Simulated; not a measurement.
# TaGe3W2: what a guessed cell relaxes into, part 2 of 3

Where does this trial cell of TaGe3W2 go when cell and atoms are let free?

DFT PBE, scalar-relativistic, plane waves, PAW. Earlier steps stand in the parts before.

## 3. Rough relaxation on the coarse mesh

Contents of input.yaml:

```yaml
crystal:
  lattice:
    - [3.83183245, 0.0, 0.0]
    - [-1.91591623, 3.31846425, 0.0]
    - [0.0, 0.0, 9.72147427]
  atoms:
    - { symbol: Ta, position: [0.0, 0.0, 0.0] }
    - { symbol: Ge, position: [0.0, 0.0, 0.5] }
    - { symbol: Ge, position: [0.33333333, 0.66666667, 0.0] }
    - { symbol: Ge, position: [0.66666667, 0.33333333, 0.0] }
    - { symbol: W, position: [0.0, 0.0, 0.22143482] }
    - { symbol: W, position: [0.0, 0.0, 0.77856518] }
basis:
  ecutwfc: 420
kpoints:
  mp_grid: { grid: [6, 6, 2] }
hamiltonian:
  xc: pbe
scf:
  occupations: { method: gaussian, width: 0.1 }
  lower_state_search: "off"
output:
  forces: true
  stress: true
  eigenvalues: true
relax:
  adjacent_minimum: "off"
  f_tol: 0.04
  max_steps: 70
  cell: { stress_tol: 0.4 }
```

Command:

```
$ dft run input.yaml --threads 1 --pin off --max-ram 2560MiB --backend cpu --events-out ev --progress --plain --runs-dir out
```

The program printed:

```text
Warning: RAYON_NUM_THREADS=1 ignored (pool sized by the plan → 1); use --threads N
Engine: dft, aarch64-unknown-linux-gnu
Pseudopotentials: kind: paw
Pseudopotential: Ta, paw, valence charge 13, recommended cutoff 420 eV (normal), Ta.paw
Pseudopotential: Ge, paw, valence charge 14, recommended cutoff 420 eV (normal), Ge.paw
Pseudopotential: W, paw, valence charge 14, recommended cutoff 420 eV (normal), W.paw
Functional definition: PBE
  parameter kappa = 0.804
  parameter beta = 0.06672455060314922
  exchange = pbe_x(kappa = kappa, mu = beta*pi^2/3)
  correlation = pbe_c(beta = beta)
Crystal: 6 atoms, lattice volume = 123.616 Å³
Basis set: ecut = 420 eV, 2433 PW (Γ), exchange–correlation on 54×54×144 points (8 copies of the dense FFT grid, shifted against one another)
Bands: 50, of which v1, the nominal top of the filled ones, is band 42 counted from 1 (41 counted from 0)
Symmetry: 24 space group operations
Space group: P6/mmm (ITA 191), of the structure as read, at distance tolerance 5.0e-5 Å
k-points: 14 of 72
Non-local potential: Ta, projectors of the file, l = 0: 3, l = 1: 2, l = 2: 2, l = 3: 1
Non-local potential: Ge, projectors of the file, l = 0: 2, l = 1: 2, l = 2: 3, l = 3: 1
Non-local potential: W, projectors of the file, l = 0: 3, l = 1: 2, l = 2: 2, l = 3: 1
PAW form: soft (Blöchl's): semilocal exchange-correlation on the pseudo side does not see the compensation charge
PAW one-centre angular grid: Ta, 590 points (default); XC on 64 Gauss nodes
PAW one-centre angular grid: Ge, 590 points (default); XC on 64 Gauss nodes
PAW one-centre angular grid: W, 590 points (default); XC on 64 Gauss nodes
Initial density: superposition of atomic densities (neutral atoms: chi_scale 0, normalization atom), corrected by the library's trained network
Initial wavefunctions: pseudopotential atomic-orbital guess
Functional: x = pbe(κ = 0.804, μ = 0.2195149727645171), c = pbe(β = 0.06672455060314922)
SCF iter   1: F=—  HF=-43563.548369 eV  |F-HF|=—  |Δ(HF+E_count)|=         —  Δρ=1.55e-2  dr2=8.29e-1  ethr=1.77e-3  ⟨swp⟩=6.4  Hψ=2691  notcnv=0
preconditioner: auto → Kerker (q_TF=auto, 2.553 Å⁻¹)  [metal: Δε(μ)=0.009 eV  Ē_g=6.008 eV  σ=0.100 eV  W_gap=0.05  n_scr=36 (ndim 8)  ℏωp=18.0 eV  f_vac=0.008  D(μ)=8.39/eV (n_scr^D=82)]
SCF iter   2: F=—  HF=-43563.481143 eV  |F-HF|=—  |Δ(HF+E_count)|=   6.72e-2  Δρ=9.04e-3  dr2=3.32e-1  ethr=9.99e-4  ⟨swp⟩=1.1  Hψ=820  notcnv=0
SCF iter   3: F=—  HF=-43563.443933 eV  |F-HF|=—  |Δ(HF+E_count)|=   3.72e-2  Δρ=1.40e-3  dr2=3.29e-3  ethr=4.01e-4  ⟨swp⟩=2.0  Hψ=779  notcnv=0  defer=1
SCF iter   4: F=—  HF=-43563.443758 eV  |F-HF|=—  |Δ(HF+E_count)|=   1.75e-4  Δρ=6.26e-4  dr2=6.12e-4  ethr=3.97e-6  ⟨swp⟩=2.0  Hψ=1060  notcnv=0  defer=18
SCF iter   5: F=—  HF=-43563.443652 eV  |F-HF|=—  |Δ(HF+E_count)|=   1.06e-4  Δρ=2.91e-4  dr2=2.05e-4  ethr=7.38e-7  ⟨swp⟩=2.0  Hψ=1090  notcnv=0  defer=18
SCF iter   6: F=—  HF=-43563.443618 eV  |F-HF|=—  |Δ(HF+E_count)|=   3.35e-5  Δρ=1.08e-4  dr2=2.47e-5  ethr=2.47e-7  ⟨swp⟩=2.0  Hψ=1099  notcnv=0  defer=18
SCF iter   7: F=—  HF=-43563.443582 eV  |F-HF|=—  |Δ(HF+E_count)|=   3.64e-5  Δρ=5.08e-5  dr2=9.39e-6  ethr=2.98e-8  ⟨swp⟩=2.0  Hψ=1103  notcnv=0  defer=21
SCF iter   8: F=—  HF=-43563.443580 eV  |F-HF|=—  |Δ(HF+E_count)|=   1.80e-6  Δρ=2.27e-5  dr2=7.54e-7  ethr=1.13e-8  ⟨swp⟩=2.0  Hψ=1045  notcnv=0  defer=21
SCF iter   9: F=—  HF=-43563.443580 eV  |F-HF|=—  |Δ(HF+E_count)|=   3.12e-7  Δρ=6.74e-6  dr2=1.44e-7  ethr=9.08e-10  ⟨swp⟩=2.0  Hψ=862  notcnv=0  defer=21
SCF iter  10: F=-43563.443580 eV  HF=-43563.443580 eV  |F-HF|=7.93e-10  |Δ(HF+E_count)|=   4.32e-8  Δρ=1.94e-6  dr2=6.94e-9  ethr=1.20e-10  ⟨swp⟩=9.8  Hψ=2437  notcnv=0
SCF 1 converged in 10 iterations: F = -43563.443580 eV  dr2 = 6.94e-9
relax step   1: F+E_penalty+E_count = -43563.44358048 eV  Δ(F+E_penalty+E_count) = +0.000e0 eV  max|allowed force component| = 7.864e0 eV/Å  Δτ_max = 0.0000 Å  P = +55.699 GPa  Ω = 123.616 Å³  (10 SCF iters, dr2 threshold 1.00e-7 eV, accepted)
Crystal: 6 atoms, lattice volume = 138.030 Å³
Basis set: ecut = 420 eV, 2685 PW (Γ), exchange–correlation on 54×54×144 points (8 copies of the dense FFT grid, shifted against one another)
Initial density: handed on by an earlier stage of this run
Initial wavefunctions: those handed on with the density
SCF iter   1: F=—  HF=-43569.861975 eV  |F-HF|=—  |Δ(HF+E_count)|=         —  Δρ=3.49e-2  dr2=9.90e0  ethr=3.10e-3  ⟨swp⟩=7.9  Hψ=2495  notcnv=0
preconditioner: auto → LDOS  [metal: Δε(μ)=0.040 eV  Ē_g=5.173 eV  σ=0.100 eV  W_gap=0.22  n_scr=36 (ndim 8)  ℏωp=17.0 eV  f_vac=0.016  D(μ)=9.36/eV (n_scr^D=94)  β→1.0]
SCF iter   2: F=—  HF=-43569.152931 eV  |F-HF|=—  |Δ(HF+E_count)|=   7.09e-1  Δρ=1.77e-2  dr2=6.61e-1  ethr=3.10e-3  ⟨swp⟩=3.0  Hψ=1181  notcnv=0  defer=23
SCF iter   3: F=—  HF=-43569.085764 eV  |F-HF|=—  |Δ(HF+E_count)|=   6.72e-2  Δρ=5.98e-3  dr2=1.25e-1  ethr=7.97e-4  ⟨swp⟩=2.9  Hψ=1361  notcnv=0  defer=21
SCF iter   4: F=—  HF=-43569.071052 eV  |F-HF|=—  |Δ(HF+E_count)|=   1.47e-2  Δρ=1.23e-3  dr2=6.21e-3  ethr=1.50e-4  ⟨swp⟩=2.0  Hψ=841  notcnv=0  defer=22
SCF iter   5: F=—  HF=-43569.070575 eV  |F-HF|=—  |Δ(HF+E_count)|=   4.78e-4  Δρ=3.86e-4  dr2=2.19e-4  ethr=7.48e-6  ⟨swp⟩=2.0  Hψ=1056  notcnv=0  defer=22
SCF iter   6: F=—  HF=-43569.070446 eV  |F-HF|=—  |Δ(HF+E_count)|=   1.28e-4  Δρ=1.36e-4  dr2=3.71e-5  ethr=2.63e-7  ⟨swp⟩=2.0  Hψ=1109  notcnv=0  defer=22
SCF iter   7: F=—  HF=-43569.070446 eV  |F-HF|=—  |Δ(HF+E_count)|=   2.66e-7  Δρ=3.84e-5  dr2=3.03e-6  ethr=4.47e-8  ⟨swp⟩=2.0  Hψ=1051  notcnv=0  defer=22
SCF iter   8: F=-43569.070446 eV  HF=-43569.070447 eV  |F-HF|=2.66e-7  |Δ(HF+E_count)|=   6.84e-7  Δρ=1.25e-5  dr2=4.67e-7  ethr=7.23e-10  ⟨swp⟩=11.1  Hψ=2839  notcnv=0
SCF 2 converged in 8 iterations: F = -43569.070446 eV  dr2 = 4.67e-7
relax step   2: F+E_penalty+E_count = -43569.07044627 eV  Δ(F+E_penalty+E_count) = -5.627e0 eV  max|allowed force component| = 2.637e0 eV/Å  Δτ_max = 0.1450 Å  P = +25.997 GPa  Ω = 138.030 Å³  energy of the carried Pulay correction = -5.021e-3 eV  (8 SCF iters, dr2 threshold 6.00e-7 eV, accepted)
Crystal: 6 atoms, lattice volume = 149.329 Å³
Basis set: ecut = 420 eV, 2907 PW (Γ), exchange–correlation on 54×54×144 points (8 copies of the dense FFT grid, shifted against one another)
SCF iter   1: F=—  HF=-43572.022978 eV  |F-HF|=—  |Δ(HF+E_count)|=         —  Δρ=2.64e-2  dr2=6.26e0  ethr=3.10e-3  ⟨swp⟩=8.0  Hψ=2827  notcnv=0
preconditioner: auto → LDOS  [metal: Δε(μ)=0.008 eV  Ē_g=4.856 eV  σ=0.100 eV  W_gap=0.05  n_scr=36 (ndim 8)  ℏωp=16.4 eV  f_vac=0.034  D(μ)=11.46/eV (n_scr^D=148)  β→1.0]
SCF iter   2: F=—  HF=-43571.585320 eV  |F-HF|=—  |Δ(HF+E_count)|=   4.38e-1  Δρ=8.18e-3  dr2=2.26e-1  ethr=3.10e-3  ⟨swp⟩=2.6  Hψ=1053  notcnv=0  defer=13
SCF iter   3: F=—  HF=-43571.578245 eV  |F-HF|=—  |Δ(HF+E_count)|=   7.07e-3  Δρ=5.26e-3  dr2=6.58e-2  ethr=2.73e-4  ⟨swp⟩=2.1  Hψ=961  notcnv=0  defer=20
SCF iter   4: F=—  HF=-43571.566819 eV  |F-HF|=—  |Δ(HF+E_count)|=   1.14e-2  Δρ=9.21e-4  dr2=1.84e-3  ethr=7.93e-5  ⟨swp⟩=2.0  Hψ=918  notcnv=0  defer=20
SCF iter   5: F=—  HF=-43571.566585 eV  |F-HF|=—  |Δ(HF+E_count)|=   2.34e-4  Δρ=2.51e-4  dr2=7.92e-5  ethr=2.22e-6  ⟨swp⟩=2.1  Hψ=1020  notcnv=0  defer=20
SCF iter   6: F=—  HF=-43571.566523 eV  |F-HF|=—  |Δ(HF+E_count)|=   6.23e-5  Δρ=8.24e-5  dr2=1.08e-5  ethr=9.55e-8  ⟨swp⟩=2.0  Hψ=1092  notcnv=0  defer=20
SCF iter   7: F=—  HF=-43571.566531 eV  |F-HF|=—  |Δ(HF+E_count)|=   7.83e-6  Δρ=2.46e-5  dr2=1.12e-6  ethr=1.30e-8  ⟨swp⟩=2.0  Hψ=1104  notcnv=0  defer=20
SCF iter   8: F=-43571.566531 eV  HF=-43571.566531 eV  |F-HF|=1.10e-7  |Δ(HF+E_count)|=   5.73e-7  Δρ=9.75e-6  dr2=1.39e-7  ethr=7.23e-10  ⟨swp⟩=9.9  Hψ=2915  notcnv=0
SCF 3 converged in 8 iterations: F = -43571.566531 eV  dr2 = 1.39e-7
relax step   3: F+E_penalty+E_count = -43571.56653119 eV  Δ(F+E_penalty+E_count) = -2.496e0 eV  max|allowed force component| = 6.523e-1 eV/Å  Δτ_max = 0.0883 Å  P = +12.706 GPa  Ω = 149.329 Å³  energy of the carried Pulay correction = -8.590e-3 eV  (8 SCF iters, dr2 threshold 6.00e-7 eV, accepted)
[... 12 lines left out ...]
relax step   4: F+E_penalty+E_count = -43572.62411952 eV  Δ(F+E_penalty+E_count) = -1.058e0 eV  max|allowed force component| = 2.573e-1 eV/Å  Δτ_max = 0.0014 Å  P = +4.164 GPa  Ω = 162.653 Å³  energy of the carried Pulay correction = -1.244e-2 eV  (8 SCF iters, dr2 threshold 6.00e-7 eV, accepted)
[... 12 lines left out ...]
relax step   5: F+E_penalty+E_count = -43572.85669509 eV  Δ(F+E_penalty+E_count) = -2.326e-1 eV  max|allowed force component| = 3.885e-1 eV/Å  Δτ_max = 0.0168 Å  P = -0.210 GPa  Ω = 174.123 Å³  energy of the carried Pulay correction = -1.548e-2 eV  (7 SCF iters, dr2 threshold 6.00e-7 eV, accepted)
[... 11 lines left out ...]
relax step   6: F+E_penalty+E_count = -43572.87621537 eV  Δ(F+E_penalty+E_count) = -1.952e-2 eV  max|allowed force component| = 1.429e-2 eV/Å  Δτ_max = 0.0163 Å  P = +0.194 GPa  Ω = 172.214 Å³  energy of the carried Pulay correction = -1.499e-2 eV  (6 SCF iters, dr2 threshold 6.00e-7 eV, accepted)
[... 13 lines left out ...]
relax step   7: F+E_penalty+E_count = -43573.07695799 eV  Δ(F+E_penalty+E_count) = -2.007e-1 eV  max|allowed force component| = 1.185e-2 eV/Å  Δτ_max = 0.0000 Å  P = +1.981 GPa  Ω = 172.214 Å³  stress off target by 2.65e0 GPa  SCF on the basis re-selected at this cell (its energy is not comparable with the rows above)  (8 SCF iters)
[... 12 lines left out ...]
relax step   8: F+E_penalty+E_count = -43573.12577048 eV  Δ(F+E_penalty+E_count) = -4.881e-2 eV  max|allowed force component| = 9.005e-2 eV/Å  Δτ_max = 0.0075 Å  P = +0.848 GPa  Ω = 176.552 Å³  energy of the carried Pulay correction = -8.308e-4 eV  (6 SCF iters, dr2 threshold 6.00e-7 eV, accepted)
[... 11 lines left out ...]
relax step   9: F+E_penalty+E_count = -43573.13577219 eV  Δ(F+E_penalty+E_count) = -1.000e-2 eV  max|allowed force component| = 2.688e-2 eV/Å  Δτ_max = 0.0026 Å  P = -0.108 GPa  Ω = 180.088 Å³  energy of the carried Pulay correction = -1.643e-3 eV  (6 SCF iters, dr2 threshold 6.00e-7 eV, accepted)
iter 1 solved again at ethr=9.47e-7 eV; its pass at ethr=3.10e-3 eV (dr2=7.86e-4 eV) is discarded
SCF iter   1: F=—  HF=-43573.107785 eV  |F-HF|=—  |Δ(HF+E_count)|=         —  Δρ=7.79e-4  dr2=2.56e-4  ethr=9.47e-7  ⟨swp⟩=3.1  Hψ=4191  notcnv=0
preconditioner: auto → LDOS  [metal: Δε(μ)=0.059 eV  Ē_g=4.488 eV  σ=0.100 eV  W_gap=0.32  n_scr=36 (ndim 8)  ℏωp=14.9 eV  f_vac=0.122  D(μ)=6.36/eV (n_scr^D=48)  β→1.0]
SCF iter   2: F=—  HF=-43573.137042 eV  |F-HF|=—  |Δ(HF+E_count)|=   2.93e-2  Δρ=2.00e-4  dr2=3.62e-4  ethr=3.08e-7  ⟨swp⟩=3.0  Hψ=972  notcnv=0
SCF iter   3: F=—  HF=-43573.136717 eV  |F-HF|=—  |Δ(HF+E_count)|=   3.25e-4  Δρ=1.03e-4  dr2=4.46e-5  ethr=3.08e-7  ⟨swp⟩=1.9  Hψ=766  notcnv=0
SCF iter   4: F=—  HF=-43573.136990 eV  |F-HF|=—  |Δ(HF+E_count)|=   2.73e-4  Δρ=4.05e-5  dr2=7.51e-6  ethr=5.37e-8  ⟨swp⟩=2.0  Hψ=836  notcnv=0
SCF iter   5: F=—  HF=-43573.137181 eV  |F-HF|=—  |Δ(HF+E_count)|=   1.90e-4  Δρ=1.16e-5  dr2=7.24e-7  ethr=9.05e-9  ⟨swp⟩=2.0  Hψ=884  notcnv=0
SCF iter   6: F=—  HF=-43573.137181 eV  |F-HF|=—  |Δ(HF+E_count)|=   1.85e-7  Δρ=3.97e-6  dr2=8.14e-8  ethr=8.72e-10  ⟨swp⟩=2.0  Hψ=920  notcnv=0
SCF iter   7: F=—  HF=-43573.137181 eV  |F-HF|=—  |Δ(HF+E_count)|=   4.26e-9  Δρ=1.38e-6  dr2=1.01e-8  ethr=9.80e-11  ⟨swp⟩=2.0  Hψ=827  notcnv=0
SCF iter   8: F=-43573.137181 eV  HF=-43573.137181 eV  |F-HF|=5.75e-10  |Δ(HF+E_count)|=  5.02e-10  Δρ=4.23e-7  dr2=1.05e-9  ethr=4.63e-12  ⟨swp⟩=4.6  Hψ=2200  notcnv=0
SCF 10 converged in 8 iterations: F = -43573.137181 eV  dr2 = 1.05e-9
relax step  10: F+E_penalty+E_count = -43573.13718083 eV  Δ(F+E_penalty+E_count) = -1.409e-3 eV  max|allowed force component| = 2.706e-2 eV/Å  Δτ_max = 0.0000 Å  P = -0.118 GPa  Ω = 180.088 Å³  stress off target by 2.03e-1 GPa  SCF on the basis re-selected at this cell (its energy is not comparable with the rows above)  (8 SCF iters)
basis re-selected at this cell: Δ(F+E_penalty+E_count) = -1.409e-3 eV, ΔP = -0.010 GPa vs the last step (what re-selecting the basis moved, of the pressure what is left beyond the Pulay correction that the steps carried, after the strain that the cell walked since its last selection, with what the two solves' SCF thresholds leave and, on support functions, any second-order correction that the steps lacked; it is no measure of the basis error at this ecutwfc). This SCF's stress stands 2.03e-1 GPa from its target on what of the cell is left free (relax.cell.stress_tol is 4.00e-1 GPa) and its largest allowed force component is 2.71e-2 eV/Å (relax.f_tol is 4.00e-2 eV/Å): within both
SCF converged after 8 iterations
Free energy (F): -43573.137181 eV
Harris-Foulkes:  -43573.137181 eV  (|F-HF|=5.75e-10)
Internal energy: -43573.105511 eV  (E = F + TS)
E sigma→0 (E₀):  -43573.121346 eV
Entropy (-TS):   -0.031670 eV (-5.278 meV/atom)
Fermi energy:    7.510383 eV
--- Per-component energies (eV) ---
  E_band       = -1308.222154
  E_kinetic    = 1586.820679
  E_local      = -14587.626997  (includes V_loc(G=0)·N_el)
  E_nonlocal   = 1278.023010
  E_hartree    = 6282.532952
  E_xc         = -966.554242
  E_vxc        = -858.604782  (∫ρ·V_xc dr)
  E_paw        = -31577.210818  (= ΣΔE_a)
  E_vpaw       = -1291.904180  (= ΣTr[D̂ρ^β])
  E_aug_tail   = 0.000957  (compensation charges beyond the density's cutoff)
  E_ewald      = -5589.091052
  E_smearing   = -0.031670  (= −TS)
  E_closure    = 0.000000  (closes the sum)
  Σ components = -43573.137181   (vs F -43573.137181, Δ=0.00e0)
--- Forces (eV/Å), atoms counted from 1 ---
  atom   1  Ta     0.00000000     0.00000000     0.00000000
  atom   2  Ge     0.00000000     0.00000000     0.00000000
  atom   3  Ge     0.00000000     0.00000000     0.00000000
  atom   4  Ge    -0.00000000    -0.00000000    -0.00000000
  atom   5  W      0.00000000     0.00000000    -0.02705988
  atom   6  W     -0.00000000    -0.00000000     0.02705988
  max |Σ_I F_I| component: 3.70e-17 eV/Å
--- Stress (GPa, compression-positive) ---
       -0.076449       0.000000      -0.000000
        0.000000      -0.076449      -0.000000
       -0.000000      -0.000000      -0.202508
  P = ⅓ Tr σ = -0.1185 GPa (-1.185 kbar)
--- Band table (eV; the first three rows and the last of 14) ---
  k-point 0: bands = ["-66.6694", "-66.6671", "-59.7551", "-31.1442", "-30.9704", "-30.9704", "-30.9672", "-30.9672", "-30.8789", "-26.3933", "-26.3933", "-26.3356", "-17.1827", "-17.1188", "-17.1188", "-17.0866", "-17.0866", "-17.0771", "-17.0652", "-17.0652", "-17.0116", "-17.0116", "-17.0033", "-17.0033", "-16.9777", "-16.9530", "-16.9530", "-3.9354", "-0.8789", "3.1634", "3.1881", "3.1881", "3.2892", "5.0849", "5.1058", "5.2454", "5.2454", "6.0298", "6.2290", "6.2290", "7.3052", "7.3052", "7.6876", "7.6876", "7.9692", "8.6378", "8.6378", "10.4065", "10.4065", "10.7359"]
  k-point 1: bands = ["-66.6693", "-66.6671", "-59.7551", "-31.1496", "-30.9705", "-30.9705", "-30.9670", "-30.9670", "-30.8728", "-26.3933", "-26.3933", "-26.3368", "-17.1827", "-17.1188", "-17.1188", "-17.0866", "-17.0866", "-17.0771", "-17.0652", "-17.0652", "-17.0116", "-17.0116", "-17.0033", "-17.0033", "-16.9768", "-16.9530", "-16.9530", "-3.9321", "-0.8022", "3.1100", "3.1883", "3.1883", "3.2892", "3.6264", "5.0880", "5.0880", "5.9302", "6.6832", "6.6832", "7.2840", "7.2840", "7.6536", "7.7126", "7.7126", "8.0330", "8.2711", "8.2711", "9.7537", "9.7537", "10.7322"]
  k-point 2: bands = ["-66.6694", "-66.6671", "-59.7551", "-31.1442", "-30.9708", "-30.9705", "-30.9676", "-30.9673", "-30.8788", "-26.3956", "-26.3933", "-26.3355", "-17.1766", "-17.1205", "-17.1165", "-17.1106", "-17.0979", "-17.0674", "-17.0637", "-17.0631", "-17.0102", "-17.0033", "-17.0032", "-17.0023", "-16.9777", "-16.9530", "-16.9530", "-3.6487", "-0.8206", "1.3526", "3.2972", "3.3694", "4.7605", "5.0789", "5.2056", "5.4266", "5.6086", "5.9511", "6.2097", "6.4337", "7.1154", "7.4363", "7.4403", "7.7310", "7.7714", "8.2993", "8.3455", "10.0371", "10.1900", "10.3219"]
  k-point 13: bands = ["-66.6693", "-66.6671", "-59.7550", "-31.1493", "-30.9718", "-30.9718", "-30.9683", "-30.9683", "-30.8725", "-26.3984", "-26.3984", "-26.3366", "-17.1562", "-17.1562", "-17.1557", "-17.1257", "-17.0926", "-17.0926", "-17.0570", "-17.0260", "-17.0260", "-17.0030", "-17.0030", "-16.9764", "-16.9566", "-16.9531", "-16.9531", "-1.3586", "-1.3586", "-0.4887", "1.7081", "3.5004", "4.1391", "4.1391", "6.0458", "6.0458", "6.2844", "6.2844", "7.2587", "7.5300", "7.5300", "7.5842", "7.7909", "7.7909", "7.9014", "7.9014", "8.6080", "9.0012", "9.7583", "9.7583"]
--- Relaxed structure (8 steps of the walk, 8 accepted, 2 SCFs on fresh bases) ---
  F+E_penalty+E_count = -43573.13718083 eV   max|allowed force component| = 2.706e-2 eV/Å   (the final SCF, on the basis selected at the relaxed cell)
  cell:  # Å, volume = 180.0883 Å³
    - [4.654531440646852, 3.506540455430742e-9, -1.0792652640585257e-26]
    - [-2.327265723360179, 4.030942468560285, -1.2406690180804418e-17]
    - [-1.0022654366084593e-33, -3.6345523239100626e-17, 9.598490394502909]
  atoms:
    - { symbol: Ta, position: [7.757794168782982e-35, 6.650048221586806e-35, -8.922121417993562e-20] }
    - { symbol: Ge, position: [0.0, 0.0, 0.49999999999999983] }
    - { symbol: Ge, position: [0.33333333333333315, 0.6666666666666665, -8.922121417993548e-20] }
    - { symbol: Ge, position: [0.6666666666666664, 0.33333333333333326, -8.922121417993577e-20] }
    - { symbol: W, position: [-6.319118751280836e-19, -1.2638237486070559e-18, 0.24474966563931747] }
    - { symbol: W, position: [6.319118751280831e-19, 1.2638237486070563e-18, 0.755250334360682] }
```

Wall time 69 s (1 thread of Arm Neoverse V2, shared host); peak memory 0.48 GiB.

Step by step:

```
step  energy from step 1 (eV/cell)  largest force component (eV/Å)  pressure (GPa)  volume (Å³)
   1                        0.0000                          7.8636           55.70       123.62
   2                       -5.6269                          2.6371           26.00       138.03
   3                       -8.1230                          0.6523           12.71       149.33
   4                       -9.1805                          0.2573            4.16       162.65
   5                       -9.4131                          0.3885           -0.21       174.12
   6                       -9.4326                          0.0143            0.19       172.21
   7                       -9.6334                          0.0119            1.98       172.21
   8                       -9.6822                          0.0900            0.85       176.55
   9                       -9.6922                          0.0269           -0.11       180.09
  10                       -9.6936                          0.0271           -0.12       180.09
```

Step 1 is the start. Steps 7, 10 each repeat the geometry before them on a plane-wave basis chosen anew, so the energy can jump there without any move.

|  | before | after | change |
| --- | --- | --- | --- |
| a (Å) | 3.832 | 4.655 | +21.5 % |
| b (Å) | 3.832 | 4.655 | +21.5 % |
| c (Å) | 9.721 | 9.598 | -1.3 % |
| volume (Å³/atom) | 20.60 | 30.01 | +45.7 % |
| shortest distance (Å) | 2.153 | 2.349 | +9.1 % |
| space group (0.01 Å) | P6/mmm | P6/mmm | same |

Forces and stress were held to the start's 24 operations: a distortion of lower symmetry was not tested.

[end of part 2 of 3]
